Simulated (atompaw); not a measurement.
**Californium: generating and testing a PAW (atompaw) potential**

Do these settings give a usable potential? It is generated, then checked for scattering, ghosts and hardness.

Program: atompaw 4.2.0.5. Reference atom: LDA (PW92), scalar-relativistic, spherical and spin-unpolarised. All values are calculated.

## (1) The atom and the settings

The settings as typed:

```
element                 : californium (Cf, Z = 98)
type                    : PAW
frozen core             : [Xe] 4f14 5d10
valence charge          : 20
reference configuration : 5f10 6s2 6p6 6d0 7s1.75 7p0 (charge +0.25)
partial waves           : 6s (bound): rc 1.55 bohr; 7s (bound): rc 3.00 bohr; 6p (bound): rc 2.85 bohr; 7p (bound, empty): rc 3.00 bohr; 6d (bound, empty): rc 3.00 bohr; 6d channel at 4.4 Ry: rc 3.00 bohr; 5f (bound): rc 1.25 bohr; 5f channel at 1.1 Ry: rc 1.25 bohr
local potential         : vpsmatchnc scheme with l = 4 at -0.5 Ry, radius 2.25 bohr
core correction         : smooth core density matched at 1.90 bohr
augmentation charge     : sinc compensation charge, radius 2.40 bohr; PAW radius 3.00 bohr; waves and projectors: custom polynom gramschmidtortho
```

## (2) Generation

The input, Cf.input:

```
Cf 98
LDA-PW scalarrelativistic loggrid 2001 logderivrange -6 5 276
7 7 6 5 0 0
7 0 1.75
7 1 0
6 2 0
5 3 10
0 0 0
c
c
c
c
c
v
v
c
c
c
c
v
v
c
c
c
v
c
v
3
3.00 2.40 2.25 1.90
n
n
y
4.4
n
y
1.1
n
custom polynom gramschmidtortho sinc
4 -0.5 vpsmatchnc
1.55
3.00
2.85
3.00
3.00
3.00
1.25
1.25
PWSCFOUT
UPFDX 0.0125d0 UPFXMIN -7.d0 UPFZMESH 98.d0
END
```

On the command line:

```sh
$ atompaw < Cf.input > Cf.log
```

What the program wrote to the file Cf (summary file):

```text
 Completed calculations for Cf (AE)

 Exchange-correlation type: LDA, Perdew-Wang correlation

 Radial integration grid is logarithmic 
 r0 =   7.1089769E-05 h =   6.9667973E-03   n =      2001 rmax =   8.0000000E+01

 Scalar relativistic calculation

 AEatom converged in  33 iterations
   nz     =  98.00
   delta  =       3.654697905590E-14

 All Electron Orbital energies:         
  n  l      occupancy      energy
  1  0      2.0000000E+00 -9.9766053E+03
  2  0      2.0000000E+00 -1.9120630E+03
  3  0      2.0000000E+00 -4.9236674E+02
  4  0      2.0000000E+00 -1.2994824E+02
  5  0      2.0000000E+00 -2.9713407E+01
  6  0      2.0000000E+00 -4.2737958E+00
  7  0      1.7500000E+00 -4.0269841E-01
  2  1      6.0000000E+00 -1.5481107E+03
  3  1      6.0000000E+00 -3.9295020E+02
  4  1      6.0000000E+00 -9.7597954E+01
  5  1      6.0000000E+00 -1.9384149E+01
  6  1      6.0000000E+00 -1.9051966E+00
  7  1      0.0000000E+00 -1.4158183E-01
  3  2      1.0000000E+01 -3.1558526E+02
  4  2      1.0000000E+01 -6.8169096E+01
  5  2      1.0000000E+01 -9.4094486E+00
  6  2      0.0000000E+00 -1.6734424E-01
  4  3      1.4000000E+01 -3.8005122E+01
  5  3      1.0000000E+01 -4.2563095E-01

 Total energy
   Total                    :   -65859.40737854357576

 ---
 Completed calculations for Cf (SC)

 Exchange-correlation type: LDA, Perdew-Wang correlation

 Radial integration grid is logarithmic 
 r0 =   7.1089769E-05 h =   6.9667973E-03   n =      2001 rmax =   8.0000000E+01

 Scalar relativistic calculation

 SCatom converged in   5 iterations
   nz     =  98.00
   delta  =       4.467540089001E-14

 Valence Electron Orbital energies:         
  n  l      occupancy      energy
   6  0      2.0000000E+00 -4.2737958E+00
   7  0      1.7500000E+00 -4.0269841E-01
   6  1      6.0000000E+00 -1.9051966E+00
   7  1      0.0000000E+00 -1.4158183E-01
   6  2      0.0000000E+00 -1.6734424E-01
   5  3      1.0000000E+01 -4.2563095E-01

 Total energy
   Total                    :   -65859.40737853285100
   Valence                  :    -1242.85267664422190

 PAW parameters: 
       lmax =            3
         rc =    3.0060963207262907     
        irc =         1530
   rc_shape =    2.4053583946256900     
    rc_vloc =    2.2591662396105563     
    rc_core =    1.9113063515172881     
   Vloc: VPS match (norm-conservation) with l= 4;e=  -5.0000E-01
   Projector type: polynomial pseudization + Gram-Schmidt ortho.
   Sinc^2 compensation charge shape zeroed at   2.4054E+00

 Number of basis functions     8
 No.   n  nodes  l      Energy         Cp coeff         Occ
  1    6    5    0   -0.4273796E+01  0.1000000E+01  0.2000000E+01
  2    7    6    0   -0.4026984E+00  0.1082576E+01  0.1750000E+01
  3    6    4    1   -0.1905197E+01  0.1000000E+01  0.6000000E+01
  4    7    5    1   -0.1415818E+00  0.5589206E+00  0.0000000E+00
  5    6    3    2   -0.1673442E+00  0.1000000E+01  0.0000000E+00
  6  999    4    2    0.4400000E+01  0.2673990E+01  0.0000000E+00
  7    5    1    3   -0.4256310E+00  0.1000000E+01  0.1000000E+02
  8  999    2    3    0.1100000E+01 -0.1396143E-01  0.0000000E+00

 Eigenvalues of overlap operator (in the basis of projectors):
    1        3.67602389E-01
    2        6.98224530E-01
    3        9.02140618E-01
    4        1.30043498E+00
    5        1.04587386E+01
    6        1.30866425E+02
    7        5.31193421E+02
    8        9.82448953E+02

 Orbital leakage outside PAW augmentation regions
   orb  is_core?  %out_of_sphere
   1 0    T           0.00
   2 0    T           0.00
   3 0    T          -0.00
   4 0    T          -0.00
   5 0    T           0.00
   6 0    F           0.16
   7 0    F          70.50
   2 1    T           0.00
   3 1    T           0.00
   4 1    T          -0.00
   5 1    T           0.00
   6 1    F           2.57
   7 1    F          94.25
   3 2    T           0.00
   4 2    T           0.00
   5 2    T           0.00
   6 2    F          53.44
   4 3    T           0.00
   5 3    F           1.75

 Summary of PAW energies
   Total valence energy     :  -1242.85268304244505
   Smooth energy            :     30.79677227718295
   One center               :  -1273.64945531962803
   Smooth kinetic           :    113.71394864446430
   Vloc energy              :    -70.99746687650348
   Smooth exch-corr         :    -19.66170239950817
   One-center xc            :  -1009.21137517640955
```

Wall time 10 s (1 thread, shared host).

All-electron and pseudo partial waves u(r) = r·R(r), from the program's wave files:

| r (bohr) | 5f AE | 5f PS | 7s AE | 7s PS |
| --- | --- | --- | --- | --- |
| 0.115 | -0.2889 | 0.0011 | 0.0733 | -0.0142 |
| 0.231 | -0.4993 | 0.0167 | -0.1208 | -0.0272 |
| 0.346 | -0.1599 | 0.0746 | 0.0491 | -0.0378 |
| 0.462 | 0.3159 | 0.2002 | 0.1712 | -0.0450 |
| 0.577 | 0.6794 | 0.3899 | 0.1129 | -0.0477 |
| 0.692 | 0.8891 | 0.6089 | -0.0282 | -0.0453 |
| 0.808 | 0.9754 | 0.8008 | -0.1617 | -0.0371 |
| 0.923 | 0.9802 | 0.9104 | -0.2441 | -0.0229 |
| 1.038 | 0.9390 | 0.9251 | -0.2710 | -0.0026 |
| 1.154 | 0.8740 | 0.8735 | -0.2514 | 0.0241 |
| 1.269 | 0.8004 | 0.8004 | -0.1991 | 0.0562 |
| 1.385 | 0.7249 | 0.7249 | -0.1260 | 0.0936 |
| 1.500 | 0.6532 | 0.6532 | -0.0433 | 0.1350 |
| 1.615 | 0.5867 | 0.5867 | 0.0423 | 0.1796 |
| 1.731 | 0.5256 | 0.5256 | 0.1266 | 0.2268 |
| 1.846 | 0.4711 | 0.4711 | 0.2049 | 0.2744 |
| 1.962 | 0.4220 | 0.4220 | 0.2769 | 0.3221 |
| 2.077 | 0.3787 | 0.3787 | 0.3402 | 0.3678 |
| 2.192 | 0.3402 | 0.3402 | 0.3953 | 0.4108 |
| 2.308 | 0.3057 | 0.3057 | 0.4427 | 0.4504 |
| 2.423 | 0.2754 | 0.2754 | 0.4818 | 0.4852 |
| 2.538 | 0.2484 | 0.2484 | 0.5136 | 0.5148 |
| 2.654 | 0.2243 | 0.2243 | 0.5390 | 0.5393 |
| 2.769 | 0.2029 | 0.2029 | 0.5581 | 0.5581 |
| 2.885 | 0.1838 | 0.1838 | 0.5719 | 0.5719 |
| 3.000 | 0.1668 | 0.1668 | 0.5808 | 0.5808 |

## (3) Logarithmic derivatives

Taken from the files of the generation run. The phase is arctan(r·u′/u) with u = r·R, unwrapped, with energies in Ry. A pole is an energy at which the radial function vanishes at the test radius. The pseudo phase is shifted by a multiple of π to meet the all-electron one at the reference energy. Levels narrower than the energy grid can be missing from the poles. The last column is the largest difference on the grid between −1 and +1 Ry.

```tsv
channel	radius (bohr)	reference (Ry)	poles AE	poles PS	window around the reference with phases within 0.05 rad (Ry)	largest difference near zero (rad)
s	3.01	-0.40	-4.24, 1.88	-4.24, -2.12, 1.86	-2.0 to 3.6	0.002
p	3.01	-0.14	-1.75, 3.74	-1.75, 1.61, 4.27	below 0.7	0.161
d	3.01	-0.17	0.78	0.76	below 2.8	0.004
f	3.01	-0.43	-0.37, 3.72	-0.37, 3.72	the whole range	0.000
```

Phases (rad) along the scan:

| E (Ry) | p AE | p PS | s AE | s PS |
| --- | --- | --- | --- | --- |
| -6.00 | 1.424 | 1.424 | 1.420 | 4.561 |
| -5.52 | 1.417 | 1.416 | 1.410 | 4.551 |
| -5.04 | 1.408 | 1.407 | 1.397 | 4.538 |
| -4.56 | 1.397 | 1.396 | 1.367 | 4.508 |
| -4.08 | 1.383 | 1.382 | -1.719 | 1.422 |
| -3.60 | 1.363 | 1.363 | -1.760 | 1.379 |
| -3.12 | 1.334 | 1.333 | -1.785 | 1.353 |
| -2.64 | 1.274 | 1.273 | -1.814 | 1.320 |
| -2.16 | 0.923 | 0.921 | -1.855 | 1.160 |
| -1.68 | -1.620 | -1.621 | -1.919 | -1.911 |
| -1.20 | -1.763 | -1.763 | -2.037 | -2.034 |
| -0.72 | -1.844 | -1.844 | -2.333 | -2.332 |
| -0.24 | -1.946 | -1.947 | -3.302 | -3.301 |
| 0.24 | -2.143 | -2.145 | -4.222 | -4.220 |
| 0.72 | -2.693 | -2.747 | -4.502 | -4.501 |
| 1.20 | -3.818 | -4.048 | -4.621 | -4.621 |
| 1.68 | -4.329 | -4.901 | -4.690 | -4.691 |
| 2.16 | -4.512 | -7.450 | -4.740 | -4.744 |
| 2.64 | -4.603 | -7.666 | -4.782 | -4.792 |
| 3.12 | -4.660 | -7.751 | -4.826 | -4.846 |
| 3.60 | -4.702 | -7.803 | -4.879 | -4.924 |
| 4.08 | -4.736 | -7.841 | -4.957 | -5.082 |
| 4.56 | -4.768 | -7.873 | -5.103 | -5.666 |

## (4) Plane-wave convergence, by spherical Bessel functions

This step uses the generator's waves and projectors in a separate script. Basis: spherical Bessel functions vanishing at 20 bohr, q² up to the cutoff; potential fixed at the reference.

All-electron valence levels (Ry): 6s -4.2738, 7s -0.4027, 6p -1.9052, 7p -0.1416, 6d -0.1673, 5f -0.4256. The lowest levels of each channel (Ry) by cutoff; the last column sums, over occupied levels, occupation times the distance from the level at 400 Ry. A positive value at high cutoff is not a bound level.

| cutoff (Ry) | s #1 | s #2 | s #3 | p #1 | p #2 | d #1 | f #1 | Σ f·Δε (mRy) |
| --- | --- | --- | --- | --- | --- | --- | --- | --- |
| 8 | -4.2466 | -0.4026 | -0.0433 | -1.9011 | -0.1414 | -0.1658 | 0.0626 | 4962.0 |
| 21 | -4.2682 | -0.4027 | -0.0436 | -1.9051 | -0.1416 | -0.1673 | 0.0625 | 4893.1 |
| 45 | -4.2735 | -1.7972 | -0.4027 | -1.9052 | -0.1416 | -0.1673 | -0.1705 | 2552.3 |
| 80 | -4.2738 | -2.1182 | -0.4027 | -1.9052 | -0.1416 | -0.1673 | -0.4199 | 57.8 |
| 140 | -4.2738 | -2.1257 | -0.4027 | -1.9052 | -0.1416 | -0.1673 | -0.4252 | 4.2 |
| 200 | -4.2738 | -2.1257 | -0.4027 | -1.9052 | -0.1416 | -0.1673 | -0.4255 | 0.8 |
| 260 | -4.2738 | -2.1257 | -0.4027 | -1.9052 | -0.1416 | -0.1673 | -0.4256 | 0.3 |
| 400 | -4.2738 | -2.1257 | -0.4027 | -1.9052 | -0.1416 | -0.1673 | -0.4256 | 0.0 |

The sum stays within 10 mRy from 140 Ry and within 1 mRy from 200 Ry. The sum leaves out empty levels, which can need more. Ghost test: ghost state, bound below the all-electron valence or empty levels of the same l: s at -28.9 eV.

## (5) Results

```
                                                quantity                                              value
               cutoffs for 10 and 1 mRy, occupied levels                                  140 Ry and 200 Ry
                                            bound ghosts                                     s at -28.92 eV
largest phase difference near zero energy, channels read                                          0.161 rad
         lowest eigenvalue of the overlap (Bessel basis)                                          0.460 (s)
        share of valence orbitals outside the PAW sphere  6s 0 %, 7s 70 %, 6p 3 %, 7p 94 %, 6d 53 %, 5f 2 %
                                                UPF file                                            written
```

A bound ghost (s) makes it unfit for use: electrons can fall into a state that the atom doesn't have. By its cutoff, 140 Ry for the looser tolerance, it is very hard. The slowest occupied level is 5f: taken alone it needs 140 Ry to come within 1 mRy, against 30 Ry for 6s. Near zero energy the largest phase difference among the channels read is 0.16 rad, in the p channel. The pseudo curves have poles with no partner nearby in the atom's: s at -2.12 Ry, p at 1.61 Ry. At positive energy that is a spurious or a displaced resonance. These are tests on the free atom; a crystal test is still owed.
